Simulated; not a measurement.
**C2N: from a guess to a relaxed structure**

The task: take a trial cell of C2N to zero force and stress.

Program: an electronic-structure code. Level of theory: DFT PBE, scalar-relativistic, plane waves, PAW. These are calculated values, not measurements.

## (1) The structure to begin with

It takes space group Fm-3m (No. 225, cubic). Conventional cell: a = 5.185 Å, b = 5.185 Å, c = 5.185 Å, α = 90.00°, β = 90.00°, γ = 90.00°. C (site symmetry -43m) is surrounded by 4 N at 2.25 Å. Around N (site symmetry m-3m) lie 8 C at 2.25 Å.

Structure file:

```
C N
1.0
     0.00000    2.59262    2.59262
     2.59262    0.00000    2.59262
     2.59262    2.59262    0.00000
C N
2 1
Direct
  0.25000 0.25000 0.25000
  0.75000 0.75000 0.75000
  0.00000 0.00000 0.00000
```

The cell is invented: species swapped into a database cell of Ga2Pt (Fm-3m, No. 225), with C on the Ga sites and N on the Pt sites. Lengths come from tabulated atomic sizes and are only a guess.

## (2) The guess as it stands, on a coarse mesh

input.yaml

```yaml
crystal:
  lattice:
    - [0.0, 2.59261714, 2.59261714]
    - [2.59261714, 0.0, 2.59261714]
    - [2.59261714, 2.59261714, 0.0]
  atoms:
    - { symbol: C, position: [0.25, 0.25, 0.25] }
    - { symbol: C, position: [0.75, 0.75, 0.75] }
    - { symbol: "N", position: [0.0, 0.0, 0.0] }
basis:
  ecutwfc: 420
kpoints:
  mp_grid: { grid: [6, 6, 6] }
hamiltonian:
  xc: pbe
scf:
  occupations: { method: gaussian, width: 0.1 }
  lower_state_search: "off"
output:
  forces: true
  stress: true
  eigenvalues: true
```

Command:

```
$ dft run input.yaml --threads 1 --pin off --max-ram 2560MiB --backend cpu --events-out ev --progress --plain --runs-dir out
```

The log of the run, shortened:

```text
Warning: RAYON_NUM_THREADS=1 ignored (pool sized by the plan → 1); use --threads N
[...]
Pseudopotentials: kind: paw
Pseudopotential: C, paw, valence charge 4, recommended cutoff 420 eV (normal), C.paw
Pseudopotential: N, paw, valence charge 5, recommended cutoff 420 eV (normal), N.paw
Functional definition: PBE
[...]
Crystal: 3 atoms, lattice volume = 34.853 Å³
Basis set: ecut = 420 eV, 701 PW (Γ), exchange–correlation on 50×50×50 points (8 copies of the dense FFT grid, shifted against one another)
Bands: 11, of which v1, the nominal top of the filled ones, is band 7 counted from 1 (6 counted from 0)
Symmetry: 48 space group operations
Space group: Fm-3m (ITA 225), of the structure as read, at distance tolerance 3.3e-5 Å
[...]
SCF converged after 6 iterations
Free energy (F): -872.058078 eV
[...]
E sigma→0 (E₀):  -872.052285 eV
Entropy (-TS):   -0.011587 eV (-3.862 meV/atom)
Fermi energy:    4.293498 eV
[...]
--- Forces (eV/Å), atoms counted from 1 ---
  atom   1  C      0.00000000    -0.00000000    -0.00000000
  atom   2  C     -0.00000000     0.00000000    -0.00000000
  atom   3  N     -0.00000000     0.00000000    -0.00000000
[...]
--- Stress (GPa, compression-positive) ---
      -24.007351      -0.000000      -0.000000
       -0.000000     -24.007351       0.000000
       -0.000000       0.000000     -24.007351
  P = ⅓ Tr σ = -24.0074 GPa (-240.074 kbar)
--- Band table (eV; the first three rows and the last of 16) ---
  k-point 0: bands = ["-11.8094", "-3.1370", "-1.4715", "1.8145", "1.8145", "1.8145", "2.9808", "2.9808", "2.9808", "7.4542", "7.4542"]
[...]
```

Run time: 1.5 s. Hardware: 1 thread of Intel Xeon at 2.50GHz (Skylake/Cascade Lake), shared host; peak memory 0.28 GiB.

From the probe: pressure -24.0 GPa, largest force 0.00 eV/Å, gap on this mesh none (metal). A guess like this is first relaxed loosely on the coarse mesh.

## (3) Spin check on a coarse mesh

Edit input.yaml of step 2 so:

```diff
@@ -6,5 +6,5 @@
   atoms:
-    - { symbol: C, position: [0.25, 0.25, 0.25] }
-    - { symbol: C, position: [0.75, 0.75, 0.75] }
-    - { symbol: "N", position: [0.0, 0.0, 0.0] }
+    - { symbol: C, position: [0.25, 0.25, 0.25], spin: 1.0 }
+    - { symbol: C, position: [0.75, 0.75, 0.75], spin: 1.0 }
+    - { symbol: "N", position: [0.0, 0.0, 0.0], spin: 1.0 }
 basis:
@@ -22 +22,4 @@
   eigenvalues: true
+  populations: true
+magnetization:
+  spin_polarized: true
```

Command:

```
$ dft run input.yaml --threads 1 --pin off --max-ram 2560MiB --backend cpu --events-out ev --progress --plain --runs-dir out
```

The log of the run, shortened:

```text
[...]
SCF converged after 18 iterations
Magnetization: 0.0000 μB (6.5000 up, 6.5000 down)
Absolute magnetization: 0.0000 μB (∫|ρ↑−ρ↓|, with the PAW one-centre terms)
Spin contamination: 0.0000 ħ² per cell (⟨S²⟩ above its minimum at these occupations)
Per-site moments (μB) at R_I (Å): [(1.0518432680976664e-5, 0.9261748260298696), (1.0518432680978674e-5, 0.9261748260298696), (-3.0590529591707964e-6, 0.9261748260298696)]
[...]
        0.000000      -0.000000     -24.007353
  P = ⅓ Tr σ = -24.0074 GPa (-240.074 kbar)
--- Band table (eV; the first three rows and the last of 32) ---
  k-point 0 ↑: bands = ["-11.8094", "-3.1370", "-1.4715", "1.8145", "1.8145", "1.8145", "2.9808", "2.9808", "2.9808", "7.4542", "7.4542", "7.4542"]
[...]
--- Löwdin populations: 3 sites ---
  site symbol       q [e]    m [muB]
     0      C      3.9307     0.0000
     1      C      3.9307     0.0000
     2      N      5.1080    -0.0000
  spilling = 0.002349 (of n_electrons = 13.000000)
```

It took 4.7 s on 1 thread of Intel Xeon at 2.50GHz (Skylake/Cascade Lake), shared host; peak memory 0.29 GiB.

By site:

| atom | Löwdin electrons |
| --- | --- |
| C1 | 3.93 |
| C2 | 3.93 |
| N3 | 5.11 |

The same cell is solved with trial moments on C and N. The largest site moment that stays is 0.00 μB and the cell's total 0.00 μB. The workflow keeps spin only above 0.25 μB on a site, so the next run goes without spin.

[end of part 1 of 3]
